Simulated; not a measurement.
**MgCAs2: the cell at several levels of theory**

Cell and atoms of MgCAs2 as one 4-atom ordering (R3m) on the zincblende lattice are relaxed in turn with PBE and r2SCAN. This is a trial cell built on a prototype, not taken from a measured structure, and it needn't be the compound's ground state.

The runs shown are made with an electronic-structure code. PAW datasets, plane waves, zero pressure. Computed, not measured; no magnetism was allowed, and the structure may never have been made.

## (1) Starting point

This is the cell as the run starts from it, not yet at rest; its lengths are not the crystal's.

The symmetry is R3m (No. 160, trigonal); a = 3.624 Å, c = 17.754 Å in the conventional setting, 16.83 Å³ an atom. Mg has 4 As at 2.22 Å; C has 4 As at 2.22 Å; As has 3 Mg at 2.22 Å and 1 C at 2.22 Å; As has 3 C at 2.22 Å and 1 Mg at 2.22 Å.

The structure in full:

```cif
data_structure
_symmetry_space_group_name_H-M 'R3m:H'
_symmetry_Int_Tables_number 160
_cell_length_a 3.6239
_cell_length_b 3.6239
_cell_length_c 17.7536
_cell_angle_alpha 90.000
_cell_angle_beta 90.000
_cell_angle_gamma 120.000
_cell_volume 201.92
loop_
_atom_site_label
_atom_site_type_symbol
_atom_site_symmetry_multiplicity
_atom_site_Wyckoff_symbol
_atom_site_fract_x
_atom_site_fract_y
_atom_site_fract_z
_atom_site_occupancy
Mg1 Mg 3 a 0.00000 0.00000 0.00000 1
C1 C 3 a 0.33333 0.66667 0.16667 1
As1 As 3 a 0.33333 0.66667 0.29167 1
As2 As 3 a 0.00000 0.00000 0.12500 1
```

## (2) Relaxation with PBE

The input, input.yaml:

```yaml
crystal:
  lattice:
    - [1.8119692124, 1.0461409125, 5.9178666667]
    - [-1.8119692124, 1.0461409125, 5.9178666667]
    - [0.0, -2.0922818251, 5.9178666667]
  atoms:
    - { symbol: Mg, position: [1.0, 0.0, 0.0] }
    - { symbol: C, position: [0.5, 0.5, 0.5] }
    - { symbol: As, position: [0.375, 0.375, 0.375] }
    - { symbol: As, position: [0.875, 0.875, 0.875] }
kpoints:
  mp_grid: { grid: [8, 8, 8] }
hamiltonian:
  xc: pbe
scf:
  occupations: { method: fermi_dirac, width: 0.02 }
relax:
  f_tol: 0.005
  cell: {}
```

Started as:

```bash
$ dft run input.yaml --threads 2 --pin off --max-ram 2211MiB --backend cpu --events-out ev --progress --plain --runs-dir out
```

What it wrote:

```text
Warning: RAYON_NUM_THREADS=2 ignored (pool sized by the plan → 2); use --threads N
basis.fft_grid_basis auto: the FFT boxes are laid along the combinations [[1, 0, -1], [0, 1, -1], [0, 0, 1]] of the cell's own vectors, 3.624, 3.624 and 6.277 Å long. The dense box has 25×25×45 points. Along the cell's own vectors, as sized, it would have 45×45×45, 3.24 times as many. Of the 6 symmetry operations that the crystal satisfies within crystal.symmetry.tolerance (time reversal apart; of a slab, those that keep its plane) the dense box along the cell's own vectors carries 6, and the one as laid loses 4 of those. basis.fft_grid_basis: typed keeps the cell's own vectors: state it where this run's energies or levels are differenced outside the engine with another run's, or held beside a run that keeps those vectors.
Engine: dft, aarch64-unknown-linux-gnu
Pseudopotentials: kind: paw
Pseudopotential: Mg, paw, valence charge 10, recommended cutoff 420 eV (normal), Mg.paw
Pseudopotential: C, paw, valence charge 4, recommended cutoff 420 eV (normal), C.paw
Pseudopotential: As, paw, valence charge 15, recommended cutoff 420 eV (normal), As.paw
Functional definition: PBE
  parameter kappa = 0.804
  parameter beta = 0.06672455060314922
  exchange = pbe_x(kappa = kappa, mu = beta*pi^2/3)
  correlation = pbe_c(beta = beta)
Crystal: 4 atoms, lattice volume = 67.307 Å³
Basis set: ecut = 420 eV, 1297 PW (Γ), FFT grids on a1−a3, a2−a3, a3, exchange–correlation on 50×50×90 points (8 copies of the dense FFT grid, shifted against one another)
Bands: 27, of which v1, the nominal top of the filled ones, is band 22 counted from 1 (21 counted from 0)
Symmetry: 6 space group operations
Space group: R3m (ITA 160), of the structure as read, at distance tolerance 4.1e-5 Å
k-points: 65 of 512 (time reversal used)
Non-local potential: Mg, projectors of the file, l = 0: 3, l = 1: 2, l = 2: 1
Non-local potential: C, projectors of the file, l = 0: 2, l = 1: 2, l = 2: 1
Non-local potential: As, projectors of the file, l = 0: 2, l = 1: 2, l = 2: 3, l = 3: 1
PAW form: soft (Blöchl's): semilocal exchange-correlation on the pseudo side does not see the compensation charge
PAW one-centre angular grid: Mg, 110 points (default); XC on 64 Gauss nodes
PAW one-centre angular grid: C, 110 points (default); XC on 64 Gauss nodes
PAW one-centre angular grid: As, 590 points (default); XC on 64 Gauss nodes
Initial density: superposition of atomic densities (neutral atoms: chi_scale 0, normalization atom), corrected by the library's trained network
Initial wavefunctions: pseudopotential atomic-orbital guess
Functional: x = pbe(κ = 0.804, μ = 0.2195149727645171), c = pbe(β = 0.06672455060314922)
SCF iter   1: F=—  HF=-11881.932764 eV  |F-HF|=—  |Δ(HF+E_count)|=         —  Δρ=7.49e-3  dr2=1.63e-1  ethr=1.77e-3  ⟨swp⟩=6.1  Hψ=7707  notcnv=0
preconditioner: auto → LDOS  [insulator: Δε(μ)=0.069 eV  Ē_g=9.254 eV  σ=0.020 eV  W_gap=0.66  n_scr=22 (ndim 8)  ℏωp=18.1 eV  f_vac=0.012  D(μ)=1.41/eV (n_scr^D=2)  ε∞_Penn≈4.8  β→1.0]
SCF iter   2: F=—  HF=-11881.909330 eV  |F-HF|=—  |Δ(HF+E_count)|=   2.34e-2  Δρ=3.07e-3  dr2=1.62e-2  ethr=3.71e-4  ⟨swp⟩=2.0  Hψ=2566  notcnv=0  defer=26
SCF iter   3: F=—  HF=-11881.906798 eV  |F-HF|=—  |Δ(HF+E_count)|=   2.53e-3  Δρ=3.64e-4  dr2=1.49e-4  ethr=3.69e-5  ⟨swp⟩=2.5  Hψ=3377  notcnv=0  defer=26
SCF iter   4: F=—  HF=-11881.906773 eV  |F-HF|=—  |Δ(HF+E_count)|=   2.49e-5  Δρ=1.68e-4  dr2=2.71e-5  ethr=3.38e-7  ⟨swp⟩=2.0  Hψ=3093  notcnv=0  defer=26
SCF iter   5: F=—  HF=-11881.906763 eV  |F-HF|=—  |Δ(HF+E_count)|=   1.01e-5  Δρ=6.88e-5  dr2=5.56e-6  ethr=6.15e-8  ⟨swp⟩=2.0  Hψ=2572  notcnv=0  defer=26
SCF iter   6: F=—  HF=-11881.906762 eV  |F-HF|=—  |Δ(HF+E_count)|=   8.76e-7  Δρ=2.20e-5  dr2=4.26e-7  ethr=1.26e-8  ⟨swp⟩=2.0  Hψ=2572  notcnv=0  defer=26
SCF iter   7: F=-11881.906762 eV  HF=-11881.906762 eV  |F-HF|=1.41e-8  |Δ(HF+E_count)|=   7.73e-8  Δρ=4.97e-6  dr2=2.08e-8  ethr=2.27e-10  ⟨swp⟩=4.5  Hψ=6395  notcnv=0
SCF 1 converged in 7 iterations: F = -11881.906762 eV  dr2 = 2.08e-8
relax step   1: F+E_penalty+E_count = -11881.90676183 eV  Δ(F+E_penalty+E_count) = +0.000e0 eV  max|allowed force component| = 4.666e0 eV/Å  Δτ_max = 0.0000 Å  P = +18.940 GPa  Ω = 67.307 Å³  (7 SCF iters, dr2 threshold 1.00e-7 eV, accepted)
[... from here on, the SCF cycles and remarks between the steps are left out ...]
relax step   2: F+E_penalty+E_count = -11883.51599164 eV  Δ(F+E_penalty+E_count) = -1.609e0 eV  max|allowed force component| = 2.519e0 eV/Å  Δτ_max = 0.1950 Å  P = +7.521 GPa  Ω = 72.767 Å³  energy of the carried Pulay correction = -2.826e-3 eV  (8 SCF iters, dr2 threshold 4.00e-7 eV, accepted)
relax step   3: F+E_penalty+E_count = -11884.03103424 eV  Δ(F+E_penalty+E_count) = -5.150e-1 eV  max|allowed force component| = 8.891e-1 eV/Å  Δτ_max = 0.1803 Å  P = +3.502 GPa  Ω = 75.996 Å³  energy of the carried Pulay correction = -4.396e-3 eV  (8 SCF iters, dr2 threshold 4.00e-7 eV, accepted)
relax step   4: F+E_penalty+E_count = -11884.18097031 eV  Δ(F+E_penalty+E_count) = -1.499e-1 eV  max|allowed force component| = 2.450e-1 eV/Å  Δτ_max = 0.0407 Å  P = -0.341 GPa  Ω = 77.646 Å³  energy of the carried Pulay correction = -5.172e-3 eV  (7 SCF iters, dr2 threshold 4.00e-7 eV, accepted)
relax step   5: F+E_penalty+E_count = -11884.23009384 eV  Δ(F+E_penalty+E_count) = -4.912e-2 eV  max|allowed force component| = 4.725e-1 eV/Å  Δτ_max = 0.0620 Å  P = -0.304 GPa  Ω = 76.145 Å³  energy of the carried Pulay correction = -4.467e-3 eV  (9 SCF iters, dr2 threshold 4.00e-7 eV, accepted)
relax step   6: F+E_penalty+E_count = -11884.29666949 eV  Δ(F+E_penalty+E_count) = -6.658e-2 eV  max|allowed force component| = 6.493e-1 eV/Å  Δτ_max = 0.0300 Å  P = -0.863 GPa  Ω = 74.653 Å³  energy of the carried Pulay correction = -3.752e-3 eV  (9 SCF iters, dr2 threshold 4.00e-7 eV, accepted)
relax step   7: F+E_penalty+E_count = -11884.45718956 eV  Δ(F+E_penalty+E_count) = -1.605e-1 eV  max|allowed force component| = 8.175e-1 eV/Å  Δτ_max = 0.0584 Å  P = -1.123 GPa  Ω = 72.118 Å³  energy of the carried Pulay correction = -2.502e-3 eV  (10 SCF iters, dr2 threshold 4.00e-7 eV, accepted)
relax step   8: F+E_penalty+E_count = -11884.66442109 eV  Δ(F+E_penalty+E_count) = -2.072e-1 eV  max|allowed force component| = 3.265e-1 eV/Å  Δτ_max = 0.0604 Å  P = -0.894 GPa  Ω = 68.995 Å³  energy of the carried Pulay correction = -8.982e-4 eV  (9 SCF iters, dr2 threshold 4.00e-7 eV, accepted)
relax step   9: F+E_penalty+E_count = -11884.68062732 eV  Δ(F+E_penalty+E_count) = -1.621e-2 eV  max|allowed force component| = 4.143e-2 eV/Å  Δτ_max = 0.0852 Å  P = +3.347 GPa  Ω = 64.795 Å³  energy of the carried Pulay correction = +1.378e-3 eV  (10 SCF iters, dr2 threshold 4.00e-7 eV, accepted)
relax step  10: F+E_penalty+E_count = -11884.72217408 eV  Δ(F+E_penalty+E_count) = -4.155e-2 eV  max|allowed force component| = 8.732e-2 eV/Å  Δτ_max = 0.0277 Å  P = -0.013 GPa  Ω = 67.406 Å³  energy of the carried Pulay correction = -5.346e-5 eV  (8 SCF iters, dr2 threshold 4.00e-7 eV, accepted)
relax step  11: F+E_penalty+E_count = -11884.72317984 eV  Δ(F+E_penalty+E_count) = -1.006e-3 eV  max|allowed force component| = 2.893e-2 eV/Å  Δτ_max = 0.0033 Å  P = +0.101 GPa  Ω = 67.307 Å³  energy of the carried Pulay correction = -3.034e-7 eV  (6 SCF iters, dr2 threshold 4.00e-7 eV, accepted)
relax step  12: F+E_penalty+E_count = -11884.72296566 eV  Δ(F+E_penalty+E_count) = +2.142e-4 eV  max|allowed force component| = 2.091e-2 eV/Å  Δτ_max = 0.0039 Å  P = -0.213 GPa  Ω = 67.539 Å³  energy of the carried Pulay correction = -1.249e-4 eV  (6 SCF iters, dr2 threshold 1.17e-7 eV, rejected (line search))
relax step  13: F+E_penalty+E_count = -11884.72323402 eV  Δ(F+E_penalty+E_count) = -5.418e-5 eV  max|allowed force component| = 9.201e-4 eV/Å  Δτ_max = 0.0017 Å  P = +0.007 GPa  Ω = 67.392 Å³  energy of the carried Pulay correction = -4.609e-5 eV  (10 SCF iters, accepted)
relax step  14: F+E_penalty+E_count = -11884.90165619 eV  Δ(F+E_penalty+E_count) = -1.784e-1 eV  max|allowed force component| = 2.227e-2 eV/Å  Δτ_max = 0.0000 Å  P = +2.581 GPa  Ω = 67.392 Å³  stress off target by 7.11e0 GPa  SCF on the basis re-selected at this cell (its energy is not comparable with the rows above)  (11 SCF iters)
relax step  15: F+E_penalty+E_count = -11884.94951180 eV  Δ(F+E_penalty+E_count) = -4.786e-2 eV  max|allowed force component| = 1.449e-1 eV/Å  Δτ_max = 0.0148 Å  P = +1.561 GPa  Ω = 68.366 Å³  energy of the carried Pulay correction = -5.796e-4 eV  (7 SCF iters, dr2 threshold 4.00e-7 eV, accepted)
relax step  16: F+E_penalty+E_count = -11885.00891442 eV  Δ(F+E_penalty+E_count) = -5.940e-2 eV  max|allowed force component| = 7.647e-2 eV/Å  Δτ_max = 0.0390 Å  P = +1.268 GPa  Ω = 69.400 Å³  energy of the carried Pulay correction = -1.258e-3 eV  (8 SCF iters, dr2 threshold 4.00e-7 eV, accepted)
relax step  17: F+E_penalty+E_count = -11885.05151591 eV  Δ(F+E_penalty+E_count) = -4.260e-2 eV  max|allowed force component| = 7.954e-2 eV/Å  Δτ_max = 0.0453 Å  P = +0.850 GPa  Ω = 70.510 Å³  energy of the carried Pulay correction = -2.068e-3 eV  (9 SCF iters, dr2 threshold 4.00e-7 eV, accepted)
relax step  18: F+E_penalty+E_count = -11885.05780848 eV  Δ(F+E_penalty+E_count) = -6.293e-3 eV  max|allowed force component| = 3.405e-2 eV/Å  Δτ_max = 0.0312 Å  P = +0.002 GPa  Ω = 72.146 Å³  energy of the carried Pulay correction = -3.509e-3 eV  (8 SCF iters, dr2 threshold 4.00e-7 eV, accepted)
relax step  19: F+E_penalty+E_count = -11885.05802411 eV  Δ(F+E_penalty+E_count) = -2.156e-4 eV  max|allowed force component| = 4.849e-3 eV/Å  Δτ_max = 0.0020 Å  P = +0.010 GPa  Ω = 72.168 Å³  energy of the carried Pulay correction = -3.527e-3 eV  (6 SCF iters, dr2 threshold 2.59e-7 eV, accepted)
relax step  20: F+E_penalty+E_count = -11885.06627230 eV  Δ(F+E_penalty+E_count) = -8.248e-3 eV  max|allowed force component| = 1.076e-2 eV/Å  Δτ_max = 0.0000 Å  P = +0.089 GPa  Ω = 72.168 Å³  stress off target by 3.16e-1 GPa  SCF on the basis re-selected at this cell (its energy is not comparable with the rows above)  (8 SCF iters)
relax step  21: F+E_penalty+E_count = -11885.06581357 eV  Δ(F+E_penalty+E_count) = +4.587e-4 eV  max|allowed force component| = 1.402e-1 eV/Å  Δτ_max = 0.0045 Å  P = -0.028 GPa  Ω = 72.473 Å³  energy of the carried Pulay correction = -1.631e-4 eV  (6 SCF iters, dr2 threshold 2.50e-7 eV, rejected (line search))
relax step  22: F+E_penalty+E_count = -11885.06646011 eV  Δ(F+E_penalty+E_count) = -1.878e-4 eV  max|allowed force component| = 3.104e-3 eV/Å  Δτ_max = 0.0027 Å  P = +0.057 GPa  Ω = 72.307 Å³  energy of the carried Pulay correction = -7.359e-5 eV  (10 SCF iters, accepted)
relax step  23: F+E_penalty+E_count = -11885.06647154 eV  Δ(F+E_penalty+E_count) = -1.142e-5 eV  max|allowed force component| = 8.563e-4 eV/Å  Δτ_max = 0.0033 Å  P = -0.001 GPa  Ω = 72.460 Å³  energy of the carried Pulay correction = -1.562e-4 eV  (7 SCF iters, dr2 threshold 6.70e-8 eV, accepted)
relax step  24: F+E_penalty+E_count = -11885.06662160 eV  Δ(F+E_penalty+E_count) = -1.501e-4 eV  max|allowed force component| = 9.281e-4 eV/Å  Δτ_max = 0.0000 Å  P = -0.001 GPa  Ω = 72.460 Å³  stress off target by 1.26e-2 GPa  SCF on the basis re-selected at this cell (its energy is not comparable with the rows above)  (6 SCF iters)
basis re-selected at this cell: Δ(F+E_penalty+E_count) = -1.501e-4 eV, ΔP = -0.000 GPa vs the last step (what re-selecting the basis moved, of the pressure what is left beyond the Pulay correction that the steps carried, after the strain that the cell walked since its last selection, with what the two solves' SCF thresholds leave and, on support functions, any second-order correction that the steps lacked; it is no measure of the basis error at this ecutwfc). This SCF's stress stands 1.26e-2 GPa from its target on what of the cell is left free (relax.cell.stress_tol is 5.00e-2 GPa) and its largest allowed force component is 9.28e-4 eV/Å (relax.f_tol is 5.00e-3 eV/Å): within both
SCF converged after 6 iterations
Free energy (F): -11885.066622 eV
Harris-Foulkes:  -11885.066622 eV  (|F-HF|=3.64e-12)
Internal energy: -11885.061790 eV  (E = F + TS)
E sigma→0 (E₀):  -11885.064206 eV
Entropy (-TS):   -0.004832 eV (-1.208 meV/atom)
Fermi energy:    9.490018 eV
--- Per-component energies (eV) ---
  E_band       = -834.724144
  E_kinetic    = 366.730180
  E_local      = -5593.889097  (includes V_loc(G=0)·N_el)
  E_nonlocal   = -1217.426284
  E_hartree    = 2717.278932
  E_xc         = -234.163124
  E_vxc        = -253.762484  (∫ρ·V_xc dr)
  E_paw        = -4061.977793  (= ΣΔE_a)
  E_vpaw       = 429.065709  (= ΣTr[D̂ρ^β])
  E_aug_tail   = 0.000021  (compensation charges beyond the density's cutoff)
  E_ewald      = -3861.614624
  E_smearing   = -0.004832  (= −TS)
  E_closure    = 0.000000  (closes the sum)
  Σ components = -11885.066622   (vs F -11885.066622, Δ=0.00e0)
--- Forces (eV/Å), atoms counted from 1 ---
  atom   1  Mg     0.00000000     0.00000000    -0.00070050
  atom   2  C      0.00000000    -0.00000000     0.00057267
  atom   3  As     0.00000000    -0.00000000     0.00092854
  atom   4  As    -0.00000000     0.00000000    -0.00079898
  max |Σ_I F_I| component: 1.74e-6 eV/Å
--- Stress (GPa, compression-positive) ---
       -0.007453       0.000000      -0.000000
        0.000000      -0.007453      -0.000000
       -0.000000      -0.000000       0.012622
  P = ⅓ Tr σ = -0.0008 GPa (-0.008 kbar)
--- Relaxed structure (21 steps of the walk, 19 accepted, 3 SCFs on fresh bases) ---
  F+E_penalty+E_count = -11885.06662160 eV   max|allowed force component| = 9.281e-4 eV/Å   (the final SCF, on the basis selected at the relaxed cell)
  cell:  # Å, volume = 72.4604 Å³
    - [1.5495300580771902, 0.8946215961237461, 8.711839031219089]
    - [-1.5495300580771902, 0.8946215961237461, 8.711839031219089]
    - [-1.3094513832952749e-33, -1.7892431923210999, 8.71183903121153]
  atoms:
    - { symbol: Mg, position: [0.975432732499997, -0.024567267500003043, -0.02456726750000343] }
    - { symbol: C, position: [0.4941622598140542, 0.4941622598140542, 0.4941622598140541] }
    - { symbol: As, position: [0.4174979240311812, 0.4174979240311812, 0.41749792403118113] }
    - { symbol: As, position: [0.8629070836547679, 0.8629070836547679, 0.8629070836547678] }
```

Wall time 3.9 min (2 threads of Arm Neoverse N1, shared host); peak memory 0.39 GiB.

The path of the relaxation:

```
step  energy change (meV/atom)  largest force (eV/Å)  pressure (GPa)  volume (Å³/atom)
   1                       0.0                4.6659           18.94            16.827
   2                    -402.3                2.5192            7.52            18.192
   3                    -531.1                0.8891            3.50            18.999
   4                    -568.6                0.2450           -0.34            19.411
   5                    -580.8                0.4725           -0.30            19.036
   6                    -597.5                0.6493           -0.86            18.663
   7                    -637.6                0.8175           -1.12            18.030
   8                    -689.4                0.3265           -0.89            17.249
   9                    -693.5                0.0414            3.35            16.199
  10                    -703.9                0.0873           -0.01            16.851
  11                    -704.1                0.0289            0.10            16.827
 12*                    -704.1                0.0209           -0.21            16.885
  13                    -704.1                0.0009            0.01            16.848
  14                    -748.7                0.0223            2.58            16.848
  15                    -760.7                0.1449            1.56            17.091
  16                    -775.5                0.0765            1.27            17.350
  17                    -786.2                0.0795            0.85            17.628
  18                    -787.8                0.0341            0.00            18.037
  19                    -787.8                0.0048            0.01            18.042
  20                    -789.9                0.0108            0.09            18.042
 21*                    -789.8                0.1402           -0.03            18.118
  22                    -789.9                0.0031            0.06            18.077
  23                    -789.9                0.0009            0.00            18.115
  24                    -790.0                0.0009            0.00            18.115
```

A star marks a trial step that the optimiser took back.

Steps 14, 20 solve the same cell on a plane-wave basis chosen anew, so the energy can jump there without a move.

The table lists every geometry solved, with passes on a fresh basis, whose energies don't compare exactly with the rows above.

|  | before | after | change |
| --- | --- | --- | --- |
| a (Å) | 3.624 | 3.099 | -14.48 % |
| c (Å) | 17.754 | 26.136 | +47.21 % |
| volume (Å³/atom) | 16.827 | 18.115 | +7.66 % |
| shortest distance (Å) | 2.219 | 2.004 | -9.71 % |
| space group | R3m | R3m | same |

(Continued in part 2 of 2.)
